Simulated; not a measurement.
# Al3Ni2: one candidate structure

Aim: relax Al3Ni2 from this start, Zr3Ga2 type (P4/mbm, No. 127), and see where it ends.

Program: an electronic-structure code. Level of theory: DFT PBE, scalar-relativistic, plane waves, PAW. These are calculated values, not measurements.

1 further run of the same task is left out (it didn't finish).

**1. Starting point**

The structure is tetragonal, space group P4/mbm (No. 127). Conventional cell: a = 6.633 Å, b = 6.633 Å, c = 3.332 Å, α = 90.00°, β = 90.00°, γ = 90.00°. Around Al (site symmetry 4/m) lie 4 Ni at 2.64 Å and 8 Al at 2.95 Å. Al (site symmetry m2m) is surrounded by 6 Ni at 2.51 to 2.63 Å. Ni (site symmetry m2m) is surrounded by 1 Ni at 2.25 Å and 8 Al at 2.51 to 2.64 Å.

As a file:

```
Al Ni
1.0
     6.63281    0.00000    0.00000
     0.00000    6.63281    0.00000
     0.00000    0.00000    3.33220
Al Ni
6 4
Cartesian
  0.0000 0.0000 0.0000
  3.3164 3.3164 0.0000
  1.1939 4.5103 1.6661
  2.1225 1.1939 1.6661
  5.4389 2.1225 1.6661
  4.5103 5.4389 1.6661
  2.5205 5.8369 0.0000
  0.7959 2.5205 0.0000
  4.1123 0.7959 0.0000
  5.8369 4.1123 0.0000
```

**2. Quick check of gap, pressure and forces**

input.yaml reads:

```yaml
crystal:
  lattice:
    - [6.6328124701, 0.0, 0.0]
    - [0.0, 6.6328124701, 0.0]
    - [0.0, 0.0, 3.3322007946]
  atoms:
    - { symbol: Al, position: [0.0, 0.0, 0.0] }
    - { symbol: Al, position: [0.5, 0.5, 0.0] }
    - { symbol: Al, position: [0.18, 0.68, 0.5] }
    - { symbol: Al, position: [0.32, 0.18, 0.5] }
    - { symbol: Al, position: [0.82, 0.32, 0.5] }
    - { symbol: Al, position: [0.68, 0.82, 0.5] }
    - { symbol: Ni, position: [0.38, 0.88, 0.0], spin: 2.0 }
    - { symbol: Ni, position: [0.12, 0.38, 0.0], spin: 2.0 }
    - { symbol: Ni, position: [0.62, 0.12, 0.0], spin: 2.0 }
    - { symbol: Ni, position: [0.88, 0.62, 0.0], spin: 2.0 }
basis:
  ecutwfc: 420
kpoints:
  mp_grid: { grid: [4, 4, 6] }
hamiltonian:
  xc: pbe
scf:
  occupations: { method: gaussian, width: 0.1 }
  lower_state_search: "off"
output:
  forces: true
  stress: true
  eigenvalues: true
  populations: true
magnetization:
  spin_polarized: true
```

The run is started by

```console
$ dft run input.yaml --threads 1 --pin off --max-ram 2560MiB --backend cpu --events-out ev --progress --plain --runs-dir out
```

Log, shortened:

```text
Warning: RAYON_NUM_THREADS=1 ignored (pool sized by the plan → 1); use --threads N
[...]
Pseudopotentials: kind: paw
Pseudopotential: Al, paw, valence charge 3, recommended cutoff 420 eV (normal), Al.paw
Pseudopotential: Ni, paw, valence charge 18, recommended cutoff 420 eV (normal), Ni.paw
Functional definition: PBE
[...]
Crystal: 10 atoms, lattice volume = 146.598 Å³
Basis set: ecut = 420 eV, 2875 PW (Γ), exchange–correlation on 90×90×48 points (8 copies of the dense FFT grid, shifted against one another)
Bands: 59, of which v1, the nominal top of the filled ones, is band 45 counted from 1 (44 counted from 0)
Symmetry: 16 space group operations
Space group: P4/mbm (ITA 127), of the structure as read, at distance tolerance 5.3e-5 Å
Magnetic group: BNS 127.387 (UNI 1047), of the structure as read, at distance tolerance 5.3e-5 Å
k-points: 24 of 96
[...]
WARN: the starting moments were not kept: the SCF closed with an absolute magnetisation of 7.1e-6 μB, where they sum to 8 μB in size (4 sites). That is at most 0.1 of that sum. Measured as dr2_m measures the in/out step, that magnetisation stands 8.1e-12 eV from none, at or under the [...]
  atom   5  Al     0.40168889     0.40168889     0.00000000
  atom   6  Al    -0.40168889     0.40168889     0.00000000
  atom   7  Ni    -1.25288057    -1.25288057     0.00000000
  atom   8  Ni     1.25288057    -1.25288057     0.00000000
[...]
--- Stress (GPa, compression-positive) ---
       -5.831708       0.000000       0.000000
        0.000000      -5.831708       0.000000
        0.000000       0.000000     -10.677915
  P = ⅓ Tr σ = -7.4471 GPa (-74.471 kbar)
--- Band table (eV; the first three rows and the last of 48) ---
[...]
--- Löwdin populations: 10 sites ---
  site symbol       q [e]    m [muB]
     0     Al      3.1368     0.0000
     1     Al      3.1368     0.0000
     2     Al      3.1871    -0.0000
     3     Al      3.1871    -0.0000
     4     Al      3.1871    -0.0000
     5     Al      3.1871    -0.0000
     6     Ni     17.5836     0.0000
     7     Ni     17.5836     0.0000
     8     Ni     17.5836     0.0000
     9     Ni     17.5836     0.0000
  spilling = 0.007151 (of n_electrons = 90.000000)
```

Run time: 83 s. Hardware: 1 thread of an x86-64 CPU, shared host; peak memory 0.63 GiB.

Site by site:

| atom | Löwdin electrons |
| --- | --- |
| Al1 | 3.14 |
| Al2 | 3.14 |
| Al3 | 3.19 |
| Al4 | 3.19 |
| Al5 | 3.19 |
| Al6 | 3.19 |
| Ni7 | 17.58 |
| Ni8 | 17.58 |
| Ni9 | 17.58 |
| Ni10 | 17.58 |

The Löwdin counts miss 0.64 of the 90 electrons, which the atomic orbitals do not span, so they are no charges.

The probe gives pressure -7.4 GPa, largest force 1.77 eV/Å, gap on this mesh none (metal). Stress or forces are large, so a loose relaxation on a coarse mesh comes first.

[end of part 1 of 3]
